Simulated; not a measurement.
# Tl2Se: what a guessed cell relaxes into, part 2 of 3

Where does this trial cell of Tl2Se go when cell and atoms are let free?

DFT PBE, scalar-relativistic, plane waves, PAW. Earlier steps stand in the parts before.

### 3 Full relaxation

Contents of input.yaml:

```yaml
crystal:
  lattice:
    - [4.47174328, 0.0, 0.0]
    - [0.0, 4.47174328, 0.0]
    - [0.0, 0.0, 6.324]
  atoms:
    - { symbol: Tl, position: [0.0, 0.0, 0.0] }
    - { symbol: Tl, position: [0.5, 0.5, 0.5] }
    - { symbol: Se, position: [0.0, 0.0, 0.5] }
basis:
  ecutwfc: 420
kpoints:
  mp_grid: { grid: [10, 10, 8] }
hamiltonian:
  xc: pbe
scf:
  occupations: { method: gaussian, width: 0.1 }
output:
  forces: true
  stress: true
  eigenvalues: true
  write_density: true
  write_potential: true
  elf: true
  volumetric_format: npy
relax:
  adjacent_minimum: "off"
  f_tol: 0.01
  max_steps: 80
  cell: { stress_tol: 0.05 }
```

Launch:

```console
> dft run input.yaml --threads 1 --pin off --max-ram 2048MiB --backend cpu --events-out ev --progress --plain --runs-dir out
```

The log of the run:

```text
Warning: RAYON_NUM_THREADS=1 ignored (pool sized by the plan → 1); use --threads N
Engine: dft, aarch64-unknown-linux-gnu
Pseudopotentials: kind: paw
Pseudopotential: Tl, paw, valence charge 13, recommended cutoff 420 eV (normal), Tl.paw
Pseudopotential: Se, paw, valence charge 16, recommended cutoff 420 eV (normal), Se.paw
Functional definition: PBE
  parameter kappa = 0.804
  parameter beta = 0.06672455060314922
  exchange = pbe_x(kappa = kappa, mu = beta*pi^2/3)
  correlation = pbe_c(beta = beta)
Crystal: 3 atoms, lattice volume = 126.458 Å³
Basis set: ecut = 420 eV, 2477 PW (Γ), exchange–correlation on 60×60×90 points (8 copies of the dense FFT grid, shifted against one another)
Bands: 26, of which v1, the nominal top of the filled ones, is band 21 counted from 1 (20 counted from 0)
Symmetry: 16 space group operations
Space group: P4/mmm (ITA 123), of the structure as read, at distance tolerance 5.0e-5 Å
k-points: 105 of 800
Non-local potential: Tl, projectors of the file, l = 0: 2, l = 1: 2, l = 2: 2, l = 3: 1
Non-local potential: Se, projectors of the file, l = 0: 2, l = 1: 2, l = 2: 3, l = 3: 1
PAW form: soft (Blöchl's): semilocal exchange-correlation on the pseudo side does not see the compensation charge
PAW one-centre angular grid: Tl, 590 points (default); XC on 64 Gauss nodes
PAW one-centre angular grid: Se, 590 points (default); XC on 64 Gauss nodes
Initial density: superposition of atomic densities (neutral atoms: chi_scale 0, normalization atom), corrected by the library's trained network
Initial wavefunctions: pseudopotential atomic-orbital guess
Functional: x = pbe(κ = 0.804, μ = 0.2195149727645171), c = pbe(β = 0.06672455060314922)
SCF iter   1: F=—  HF=-28357.495443 eV  |F-HF|=—  |Δ(HF+E_count)|=         —  Δρ=3.74e-3  dr2=2.25e-2  ethr=1.77e-3  ⟨swp⟩=5.9  Hψ=10974  notcnv=0
preconditioner: auto → LDOS  [metal: Δε(μ)=0.007 eV  Ē_g=11.523 eV  σ=0.100 eV  W_gap=0.04  n_scr=28 (ndim 8)  ℏωp=18.7 eV  f_vac=0.159  D(μ)=3.30/eV (n_scr^D=20)  β→1.0]
SCF iter   2: F=—  HF=-28357.491288 eV  |F-HF|=—  |Δ(HF+E_count)|=   4.15e-3  Δρ=1.56e-3  dr2=4.10e-3  ethr=5.37e-5  ⟨swp⟩=2.0  Hψ=5430  notcnv=0
SCF iter   3: F=—  HF=-28357.490620 eV  |F-HF|=—  |Δ(HF+E_count)|=   6.68e-4  Δρ=3.43e-4  dr2=2.76e-4  ethr=9.75e-6  ⟨swp⟩=2.0  Hψ=4351  notcnv=0
SCF iter   4: F=—  HF=-28357.490657 eV  |F-HF|=—  |Δ(HF+E_count)|=   3.67e-5  Δρ=1.63e-4  dr2=8.47e-5  ethr=6.56e-7  ⟨swp⟩=2.0  Hψ=4750  notcnv=0
SCF iter   5: F=—  HF=-28357.490622 eV  |F-HF|=—  |Δ(HF+E_count)|=   3.55e-5  Δρ=5.45e-5  dr2=1.08e-5  ethr=2.02e-7  ⟨swp⟩=2.0  Hψ=4882  notcnv=0
SCF iter   6: F=—  HF=-28357.490619 eV  |F-HF|=—  |Δ(HF+E_count)|=   2.87e-6  Δρ=2.37e-5  dr2=9.26e-7  ethr=2.58e-8  ⟨swp⟩=2.0  Hψ=4848  notcnv=0
SCF iter   7: F=—  HF=-28357.490619 eV  |F-HF|=—  |Δ(HF+E_count)|=   2.84e-7  Δρ=6.18e-6  dr2=1.07e-7  ethr=2.20e-9  ⟨swp⟩=2.0  Hψ=4851  notcnv=0
SCF iter   8: F=-28357.490619 eV  HF=-28357.490619 eV  |F-HF|=1.81e-9  |Δ(HF+E_count)|=   7.51e-9  Δρ=1.11e-6  dr2=2.29e-9  ethr=2.38e-10  ⟨swp⟩=9.3  Hψ=15487  notcnv=0
SCF 1 converged in 8 iterations: F = -28357.490619 eV  dr2 = 2.29e-9
relax step   1: F+E_penalty+E_count = -28357.49061851 eV  Δ(F+E_penalty+E_count) = +0.000e0 eV  max|allowed force component| = 8.480e-30 eV/Å  Δτ_max = 0.0000 Å  P = -0.603 GPa  Ω = 126.458 Å³  (8 SCF iters, dr2 threshold 1.00e-7 eV, accepted)
Crystal: 3 atoms, lattice volume = 123.653 Å³
Basis set: ecut = 420 eV, 2461 PW (Γ), exchange–correlation on 60×60×90 points (8 copies of the dense FFT grid, shifted against one another)
Initial density: handed on by an earlier stage of this run
Initial wavefunctions: those handed on with the density
iter 1 solved again at ethr=6.89e-5 eV; its pass at ethr=3.10e-3 eV (dr2=2.90e-2 eV) is discarded
SCF iter   1: F=—  HF=-28357.507776 eV  |F-HF|=—  |Δ(HF+E_count)|=         —  Δρ=2.38e-3  dr2=2.89e-2  ethr=6.89e-5  ⟨swp⟩=1.0  Hψ=13928  notcnv=0
preconditioner: auto → LDOS  [metal: Δε(μ)=0.003 eV  Ē_g=11.589 eV  σ=0.100 eV  W_gap=0.02  n_scr=28 (ndim 8)  ℏωp=18.9 eV  f_vac=0.143  D(μ)=3.39/eV (n_scr^D=20)  β→1.0]
SCF iter   2: F=—  HF=-28357.503933 eV  |F-HF|=—  |Δ(HF+E_count)|=   3.84e-3  Δρ=5.47e-4  dr2=1.26e-3  ethr=6.88e-5  ⟨swp⟩=1.3  Hψ=2765  notcnv=0
SCF iter   3: F=—  HF=-28357.503828 eV  |F-HF|=—  |Δ(HF+E_count)|=   1.06e-4  Δρ=3.04e-4  dr2=1.80e-4  ethr=2.99e-6  ⟨swp⟩=2.0  Hψ=3656  notcnv=0
SCF iter   4: F=—  HF=-28357.503781 eV  |F-HF|=—  |Δ(HF+E_count)|=   4.67e-5  Δρ=6.86e-5  dr2=9.27e-6  ethr=4.30e-7  ⟨swp⟩=2.2  Hψ=4817  notcnv=0
SCF iter   5: F=—  HF=-28357.503779 eV  |F-HF|=—  |Δ(HF+E_count)|=   1.92e-6  Δρ=1.94e-5  dr2=9.37e-7  ethr=2.21e-8  ⟨swp⟩=2.0  Hψ=4943  notcnv=0
SCF iter   6: F=-28357.503779 eV  HF=-28357.503779 eV  |F-HF|=2.73e-8  |Δ(HF+E_count)|=   2.25e-7  Δρ=7.09e-6  dr2=1.08e-7  ethr=7.14e-10  ⟨swp⟩=9.8  Hψ=20801  notcnv=0
SCF 2 converged in 6 iterations: F = -28357.503779 eV  dr2 = 1.08e-7
  Residual-converged pass: ⟨swp⟩=1.0  Hψ=3150  notcnv=0  max |occ|·‖R‖ = 6.9e-9 eV (tolerance 1.0e-8 eV)  dr2=1.08e-7  dr2_onsite=4.49e-8  max |Δocc| = 3.4e-10
relax step   2: F+E_penalty+E_count = -28357.50377942 eV  Δ(F+E_penalty+E_count) = -1.316e-2 eV  max|allowed force component| = 8.464e-30 eV/Å  Δτ_max = 0.0000 Å  P = -0.412 GPa  Ω = 123.653 Å³  energy of the carried Pulay correction = +3.749e-4 eV  (6 SCF iters, dr2 threshold 3.00e-7 eV, accepted)
Crystal: 3 atoms, lattice volume = 113.723 Å³
Basis set: ecut = 420 eV, 2185 PW (Γ), exchange–correlation on 60×60×90 points (8 copies of the dense FFT grid, shifted against one another)
iter 1 solved again at ethr=9.25e-4 eV; its pass at ethr=3.10e-3 eV (dr2=3.89e-1 eV) is discarded
SCF iter   1: F=—  HF=-28357.624469 eV  |F-HF|=—  |Δ(HF+E_count)|=         —  Δρ=8.44e-3  dr2=3.87e-1  ethr=9.25e-4  ⟨swp⟩=1.0  Hψ=16358  notcnv=0
preconditioner: auto → LDOS  [metal: Δε(μ)=0.005 eV  Ē_g=11.787 eV  σ=0.100 eV  W_gap=0.03  n_scr=20 (ndim 8)  ℏωp=19.7 eV  f_vac=0.107  D(μ)=1.78/eV (n_scr^D=6)  β→1.0]
SCF iter   2: F=—  HF=-28357.544089 eV  |F-HF|=—  |Δ(HF+E_count)|=   8.04e-2  Δρ=2.88e-3  dr2=1.59e-2  ethr=9.22e-4  ⟨swp⟩=2.8  Hψ=3790  notcnv=0  defer=1
SCF iter   3: F=—  HF=-28357.541911 eV  |F-HF|=—  |Δ(HF+E_count)|=   2.18e-3  Δρ=1.43e-3  dr2=1.07e-2  ethr=3.78e-5  ⟨swp⟩=2.0  Hψ=6115  notcnv=0  defer=36
SCF iter   4: F=—  HF=-28357.538879 eV  |F-HF|=—  |Δ(HF+E_count)|=   3.03e-3  Δρ=4.80e-4  dr2=5.91e-4  ethr=2.54e-5  ⟨swp⟩=2.0  Hψ=4857  notcnv=0  defer=37
SCF iter   5: F=—  HF=-28357.538822 eV  |F-HF|=—  |Δ(HF+E_count)|=   5.72e-5  Δρ=2.04e-4  dr2=8.96e-5  ethr=1.41e-6  ⟨swp⟩=2.6  Hψ=4263  notcnv=0  defer=37
SCF iter   6: F=—  HF=-28357.538816 eV  |F-HF|=—  |Δ(HF+E_count)|=   6.03e-6  Δρ=5.45e-5  dr2=7.29e-6  ethr=2.13e-7  ⟨swp⟩=2.4  Hψ=4536  notcnv=0  defer=33
SCF iter   7: F=—  HF=-28357.538812 eV  |F-HF|=—  |Δ(HF+E_count)|=   3.90e-6  Δρ=1.41e-5  dr2=4.30e-7  ethr=1.74e-8  ⟨swp⟩=2.0  Hψ=4883  notcnv=0  defer=33
SCF iter   8: F=-28357.538812 eV  HF=-28357.538812 eV  |F-HF|=4.79e-9  |Δ(HF+E_count)|=   2.83e-8  Δρ=3.54e-6  dr2=1.99e-8  ethr=7.14e-10  ⟨swp⟩=11.4  Hψ=20322  notcnv=0
SCF 3 converged in 8 iterations: F = -28357.538812 eV  dr2 = 1.99e-8
relax step   3: F+E_penalty+E_count = -28357.53881213 eV  Δ(F+E_penalty+E_count) = -3.503e-2 eV  max|allowed force component| = 1.683e-29 eV/Å  Δτ_max = 0.0000 Å  P = +0.272 GPa  Ω = 113.723 Å³  energy of the carried Pulay correction = +1.826e-3 eV  (8 SCF iters, dr2 threshold 3.00e-7 eV, accepted)
Crystal: 3 atoms, lattice volume = 115.621 Å³
Basis set: ecut = 420 eV, 2221 PW (Γ), exchange–correlation on 60×60×90 points (8 copies of the dense FFT grid, shifted against one another)
iter 1 solved again at ethr=5.37e-5 eV; its pass at ethr=3.10e-3 eV (dr2=2.26e-2 eV) is discarded
SCF iter   1: F=—  HF=-28357.542669 eV  |F-HF|=—  |Δ(HF+E_count)|=         —  Δρ=2.00e-3  dr2=2.26e-2  ethr=5.37e-5  ⟨swp⟩=2.0  Hψ=13498  notcnv=0
preconditioner: auto → LDOS  [metal: Δε(μ)=0.026 eV  Ē_g=11.794 eV  σ=0.100 eV  W_gap=0.15  n_scr=20 (ndim 8)  ℏωp=19.5 eV  f_vac=0.090  D(μ)=2.92/eV (n_scr^D=20)  β→1.0]
SCF iter   2: F=—  HF=-28357.539644 eV  |F-HF|=—  |Δ(HF+E_count)|=   3.02e-3  Δρ=4.36e-4  dr2=5.79e-4  ethr=5.37e-5  ⟨swp⟩=1.2  Hψ=2746  notcnv=0
SCF iter   3: F=—  HF=-28357.539614 eV  |F-HF|=—  |Δ(HF+E_count)|=   3.00e-5  Δρ=2.55e-4  dr2=1.54e-4  ethr=1.38e-6  ⟨swp⟩=2.0  Hψ=3781  notcnv=0
SCF iter   4: F=—  HF=-28357.539590 eV  |F-HF|=—  |Δ(HF+E_count)|=   2.40e-5  Δρ=6.13e-5  dr2=6.44e-6  ethr=3.66e-7  ⟨swp⟩=2.3  Hψ=4107  notcnv=0
SCF iter   5: F=—  HF=-28357.539589 eV  |F-HF|=—  |Δ(HF+E_count)|=   7.44e-7  Δρ=1.29e-5  dr2=3.21e-7  ethr=1.53e-8  ⟨swp⟩=2.0  Hψ=4926  notcnv=0
SCF iter   6: F=-28357.539589 eV  HF=-28357.539589 eV  |F-HF|=6.09e-8  |Δ(HF+E_count)|=   1.04e-7  Δρ=6.36e-6  dr2=9.75e-8  ethr=7.14e-10  ⟨swp⟩=10.4  Hψ=21452  notcnv=0
SCF 4 converged in 6 iterations: F = -28357.539589 eV  dr2 = 9.75e-8
  Residual-converged pass: ⟨swp⟩=1.0  Hψ=3150  notcnv=0  max |occ|·‖R‖ = 7.1e-9 eV (tolerance 1.0e-8 eV)  dr2=9.75e-8  dr2_onsite=4.75e-8  max |Δocc| = 2.4e-10
relax step   4: F+E_penalty+E_count = -28357.53958919 eV  Δ(F+E_penalty+E_count) = -7.771e-4 eV  max|allowed force component| = 1.285e-29 eV/Å  Δτ_max = 0.0000 Å  P = +0.024 GPa  Ω = 115.621 Å³  energy of the carried Pulay correction = +1.532e-3 eV  (6 SCF iters, dr2 threshold 3.00e-7 eV, accepted)
Crystal: 3 atoms, lattice volume = 115.563 Å³
Basis set: ecut = 420 eV, 2209 PW (Γ), exchange–correlation on 60×60×90 points (8 copies of the dense FFT grid, shifted against one another)
iter 1 solved again at ethr=5.40e-6 eV; its pass at ethr=3.10e-3 eV (dr2=2.27e-3 eV) is discarded
SCF iter   1: F=—  HF=-28357.540415 eV  |F-HF|=—  |Δ(HF+E_count)|=         —  Δρ=5.86e-4  dr2=2.05e-3  ethr=5.40e-6  ⟨swp⟩=3.0  Hψ=14494  notcnv=0
preconditioner: auto → LDOS  [metal: Δε(μ)=0.011 eV  Ē_g=11.786 eV  σ=0.100 eV  W_gap=0.06  n_scr=20 (ndim 8)  ℏωp=19.5 eV  f_vac=0.095  D(μ)=2.37/eV (n_scr^D=14)  β→1.0]
SCF iter   2: F=—  HF=-28357.540102 eV  |F-HF|=—  |Δ(HF+E_count)|=   3.13e-4  Δρ=1.45e-4  dr2=5.66e-5  ethr=4.88e-6  ⟨swp⟩=1.3  Hψ=2768  notcnv=0
SCF iter   3: F=—  HF=-28357.540100 eV  |F-HF|=—  |Δ(HF+E_count)|=   1.87e-6  Δρ=1.10e-4  dr2=2.19e-5  ethr=1.35e-7  ⟨swp⟩=2.0  Hψ=4750  notcnv=0
SCF iter   4: F=—  HF=-28357.540094 eV  |F-HF|=—  |Δ(HF+E_count)|=   5.85e-6  Δρ=1.56e-5  dr2=8.94e-7  ethr=5.20e-8  ⟨swp⟩=2.0  Hψ=3795  notcnv=0
SCF iter   5: F=—  HF=-28357.540094 eV  |F-HF|=—  |Δ(HF+E_count)|=   2.57e-7  Δρ=7.08e-6  dr2=1.44e-7  ethr=2.00e-10  ⟨swp⟩=10.0  Hψ=20518  notcnv=0
SCF iter   6: F=-28357.540094 eV  HF=-28357.540094 eV  |F-HF|=9.77e-9  |Δ(HF+E_count)|=   8.15e-9  Δρ=1.79e-6  dr2=7.93e-9  ethr=2.00e-10  ⟨swp⟩=8.1  Hψ=17829  notcnv=0
SCF 5 converged in 6 iterations: F = -28357.540094 eV  dr2 = 7.93e-9
relax step   5: F+E_penalty+E_count = -28357.54009429 eV  Δ(F+E_penalty+E_count) = -5.051e-4 eV  max|allowed force component| = 6.903e-29 eV/Å  Δτ_max = 0.0000 Å  P = -0.005 GPa  Ω = 115.563 Å³  energy of the carried Pulay correction = +1.541e-3 eV  (6 SCF iters, dr2 threshold 8.41e-8 eV, accepted)
Initial wavefunctions: pseudopotential atomic-orbital guess (no wavefunctions were taken with the density)
iter 1 solved again at ethr=3.78e-8 eV; its pass at ethr=3.10e-3 eV (dr2=1.59e-5 eV) is discarded
SCF iter   1: F=—  HF=-28357.538224 eV  |F-HF|=—  |Δ(HF+E_count)|=         —  Δρ=1.89e-4  dr2=3.00e-6  ethr=3.78e-8  ⟨swp⟩=3.0  Hψ=18822  notcnv=0
preconditioner: auto → LDOS  [metal: Δε(μ)=0.012 eV  Ē_g=11.791 eV  σ=0.100 eV  W_gap=0.06  n_scr=20 (ndim 8)  ℏωp=19.5 eV  f_vac=0.094  D(μ)=2.53/eV (n_scr^D=16)  β→1.0]
SCF iter   2: F=—  HF=-28357.538808 eV  |F-HF|=—  |Δ(HF+E_count)|=   5.84e-4  Δρ=2.87e-5  dr2=1.10e-6  ethr=7.14e-9  ⟨swp⟩=2.0  Hψ=4955  notcnv=0
SCF iter   3: F=—  HF=-28357.538807 eV  |F-HF|=—  |Δ(HF+E_count)|=   1.04e-6  Δρ=8.56e-6  dr2=4.78e-8  ethr=2.61e-9  ⟨swp⟩=2.0  Hψ=4925  notcnv=0
SCF iter   4: F=—  HF=-28357.538808 eV  |F-HF|=—  |Δ(HF+E_count)|=   5.88e-7  Δρ=1.32e-6  dr2=3.04e-9  ethr=1.14e-10  ⟨swp⟩=2.0  Hψ=4940  notcnv=0
SCF iter   5: F=—  HF=-28357.538808 eV  |F-HF|=—  |Δ(HF+E_count)|=   9.76e-9  Δρ=5.77e-7  dr2=8.35e-10  ethr=7.25e-12  ⟨swp⟩=2.0  Hψ=4767  notcnv=0
SCF iter   6: F=—  HF=-28357.538808 eV  |F-HF|=—  |Δ(HF+E_count)|=  2.55e-11  Δρ=1.57e-7  dr2=7.11e-11  ethr=1.99e-12  ⟨swp⟩=3.0  Hψ=5240  notcnv=0
SCF iter   7: F=-28357.538808 eV  HF=-28357.538808 eV  |F-HF|=3.64e-12  |Δ(HF+E_count)|=  1.09e-11  Δρ=2.73e-8  dr2=1.73e-12  ethr=1.00e-12  ⟨swp⟩=5.0  Hψ=10908  notcnv=0
SCF 6 converged in 7 iterations: F = -28357.538808 eV  dr2 = 1.73e-12
relax step   6: F+E_penalty+E_count = -28357.53880760 eV  Δ(F+E_penalty+E_count) = +1.287e-3 eV  max|allowed force component| = 6.896e-29 eV/Å  Δτ_max = 0.0000 Å  P = -0.012 GPa  Ω = 115.563 Å³  stress off target by 2.55e-2 GPa  SCF on the basis re-selected at this cell (its energy is not comparable with the rows above)  (7 SCF iters)
basis re-selected at this cell: Δ(F+E_penalty+E_count) = +1.287e-3 eV, ΔP = -0.007 GPa vs the last step (what re-selecting the basis moved, of the pressure what is left beyond the Pulay correction that the steps carried, after the strain that the cell walked since its last selection, with what the two solves' SCF thresholds leave and, on support functions, any second-order correction that the steps lacked; it is no measure of the basis error at this ecutwfc). This SCF's stress stands 2.55e-2 GPa from its target on what of the cell is left free (relax.cell.stress_tol is 5.00e-2 GPa) and its largest allowed force component is 6.90e-29 eV/Å (relax.f_tol is 1.00e-2 eV/Å): within both
SCF converged after 7 iterations
Free energy (F): -28357.538808 eV
Harris-Foulkes:  -28357.538808 eV  (|F-HF|=3.64e-12)
Internal energy: -28357.526161 eV  (E = F + TS)
E sigma→0 (E₀):  -28357.532484 eV
Entropy (-TS):   -0.012647 eV (-4.216 meV/atom)
Fermi energy:    5.904254 eV
--- Per-component energies (eV) ---
  E_band       = -511.573763
  E_kinetic    = 782.461498
  E_local      = -5434.864246  (includes V_loc(G=0)·N_el)
  E_nonlocal   = 39.545276
  E_hartree    = 2403.098237
  E_xc         = -564.239576
  E_vxc        = -380.083245  (∫ρ·V_xc dr)
  E_paw        = -22238.498094  (= ΣΔE_a)
  E_vpaw       = -324.828956  (= ΣTr[D̂ρ^β])
  E_aug_tail   = -0.000520  (compensation charges beyond the density's cutoff)
  E_ewald      = -3345.028736
  E_smearing   = -0.012647  (= −TS)
  E_closure    = -0.000000  (closes the sum)
  Σ components = -28357.538808   (vs F -28357.538808, Δ=0.00e0)
--- Forces (eV/Å), atoms counted from 1 ---
  atom   1  Tl    -0.00000000    -0.00000000     0.00000000
  atom   2  Tl     0.00000000     0.00000000     0.00000000
  atom   3  Se    -0.00000000    -0.00000000     0.00000000
  max |Σ_I F_I| component: 9.60e-29 eV/Å
--- Stress (GPa, compression-positive) ---
       -0.025492       0.000000       0.000000
        0.000000      -0.025492       0.000000
        0.000000       0.000000       0.015090
  P = ⅓ Tr σ = -0.0120 GPa (-0.120 kbar)
--- Band table (eV; the first three rows and the last of 105) ---
  k-point 0: bands = ["-41.4752", "-41.4740", "-41.4162", "-41.4162", "-41.3989", "-7.1810", "-5.7626", "-5.6660", "-5.6030", "-5.6030", "-5.5704", "-5.2545", "-5.2337", "-5.2337", "-5.2051", "-5.0981", "-0.2942", "1.4863", "2.4571", "3.6758", "3.6758", "8.6473", "9.7920", "9.7920", "11.1985", "11.4411"]
  k-point 1: bands = ["-41.4752", "-41.4740", "-41.4162", "-41.4162", "-41.3989", "-7.1700", "-5.7626", "-5.6659", "-5.6027", "-5.6027", "-5.5799", "-5.2545", "-5.2343", "-5.2343", "-5.2051", "-5.0993", "-0.4070", "1.4562", "2.7446", "3.6836", "3.6836", "8.5710", "9.7345", "9.7345", "10.6640", "11.2272"]
  k-point 2: bands = ["-41.4752", "-41.4740", "-41.4162", "-41.4162", "-41.3989", "-7.1427", "-5.7624", "-5.6658", "-5.6039", "-5.6018", "-5.6018", "-5.2548", "-5.2359", "-5.2359", "-5.2052", "-5.1020", "-0.6350", "1.4207", "3.4199", "3.7024", "3.7024", "8.3740", "9.4854", "9.6026", "9.6026", "11.3052"]
  k-point 104: bands = ["-41.4752", "-41.4739", "-41.4162", "-41.4162", "-41.3988", "-6.9223", "-5.7242", "-5.6300", "-5.6280", "-5.6280", "-5.5913", "-5.2785", "-5.2692", "-5.2692", "-5.0955", "-4.4165", "0.4363", "0.9013", "2.0907", "2.0907", "5.3681", "6.3153", "6.3153", "7.7037", "9.0025", "12.4486"]
--- Relaxed structure (5 steps of the walk, 5 accepted, 1 SCFs on fresh bases) ---
  F+E_penalty+E_count = -28357.53880760 eV   max|allowed force component| = 6.896e-29 eV/Å   (the final SCF, on the basis selected at the relaxed cell)
  cell:  # Å, volume = 115.5633 Å³
    - [4.224608987804365, -1.630018092235345e-33, 0.0]
    - [-1.630018092235345e-33, 4.224608987804365, 0.0]
    - [0.0, 0.0, 6.475105116164683]
  atoms:
    - { symbol: Tl, position: [-9.502241747448419e-37, 1.6823782972761887e-37, 0.0] }
    - { symbol: Tl, position: [0.49999999999999994, 0.49999999999999994, 0.49999999999999994] }
    - { symbol: Se, position: [-3.003153544333123e-37, 1.608611746708759e-86, 0.49999999999999994] }
```

Run time: 1.9 min. Hardware: 1 thread of Arm Neoverse V2, shared host; peak memory 0.55 GiB.

Relaxation path:

| step | E - E(step 1) (eV/cell) | largest force component (eV/Å) | pressure (GPa) | volume (Å³) |
| --- | --- | --- | --- | --- |
| 1 | 0.0000 | 0.0000 | -0.60 | 126.46 |
| 2 | -0.0132 | 0.0000 | -0.41 | 123.65 |
| 3 | -0.0482 | 0.0000 | 0.27 | 113.72 |
| 4 | -0.0490 | 0.0000 | 0.02 | 115.62 |
| 5 | -0.0495 | 0.0000 | -0.01 | 115.56 |
| 6 | -0.0482 | 0.0000 | -0.01 | 115.56 |

Step 1 is the start. Step 6 repeats the geometry before it on a plane-wave basis chosen anew for that cell, so its energy need not be comparable with the rows above.

|  | before | after | change |
| --- | --- | --- | --- |
| a (Å) | 4.472 | 4.225 | -5.5 % |
| b (Å) | 4.472 | 4.225 | -5.5 % |
| c (Å) | 6.324 | 6.475 | +2.4 % |
| volume (Å³/atom) | 42.15 | 38.52 | -8.6 % |
| shortest distance (Å) | 3.162 | 2.987 | -5.5 % |
| space group (0.01 Å) | P4/mmm | P4/mmm | same |

The run keeps the 16 symmetry operations of the start, so it could not have lowered the symmetry.

Density in a lattice plane of the grid's cell (edges 4.22 and 6.48 Å, at 0.000 of the third edge), which holds Tl and Se.

Values in e/Å³, 12 rows by 8 columns:
```
 3.68  1.80  0.34  0.06  0.03  0.06  0.34  1.80
 0.54  0.32  0.10  0.03  0.02  0.03  0.10  0.32
 0.16  0.12  0.06  0.02  0.02  0.02  0.06  0.12
 0.44  0.30  0.12  0.04  0.03  0.04  0.12  0.30
 5.22  1.38  0.31  0.08  0.04  0.08  0.31  1.38
41.44  5.45  0.45  0.10  0.05  0.10  0.45  5.45
 5.22  1.38  0.31  0.08  0.04  0.08  0.31  1.38
 0.44  0.30  0.12  0.04  0.03  0.04  0.12  0.30
 0.16  0.12  0.06  0.02  0.02  0.02  0.06  0.12
 0.54  0.32  0.10  0.03  0.02  0.03  0.10  0.32
 3.68  1.80  0.34  0.06  0.03  0.06  0.34  1.80
 9.08  3.77  0.58  0.08  0.03  0.08  0.58  3.77
```
Columns run along the first of these edges and rows up along the second, over one cell in 8 and 12 even steps from the bottom left corner. Atoms in the plane (fractional): Tl at (1.00, 0.00), Se at (1.00, 0.50).

ELF in the same plane.

Values, 12 rows by 8 columns:
```
0.18 0.38 0.37 0.22 0.06 0.22 0.37 0.38
0.36 0.32 0.23 0.09 0.03 0.09 0.23 0.32
0.21 0.18 0.12 0.05 0.02 0.05 0.12 0.18
0.79 0.75 0.51 0.12 0.03 0.12 0.51 0.75
0.66 0.78 0.69 0.21 0.04 0.21 0.69 0.78
0.13 0.61 0.72 0.25 0.05 0.25 0.72 0.61
0.66 0.78 0.69 0.21 0.04 0.21 0.69 0.78
0.79 0.75 0.51 0.12 0.03 0.12 0.51 0.75
0.21 0.18 0.12 0.05 0.02 0.05 0.12 0.18
0.36 0.32 0.23 0.09 0.03 0.09 0.23 0.32
0.18 0.38 0.37 0.22 0.06 0.22 0.37 0.38
0.21 0.16 0.40 0.27 0.07 0.27 0.40 0.16
```
Columns run along the first of these edges and rows up along the second, over one cell in 8 and 12 even steps from the bottom left corner. Atoms in the plane (fractional): Tl at (1.00, 0.00), Se at (1.00, 0.50).

Both are smooth fields of the valence electrons: close to the nuclei they are not physical.

Maxima of ELF outside the ion cores: 0.83 in the shell around Se, 0.9 Å from Se.

(Part 2 of 3 ends here.)
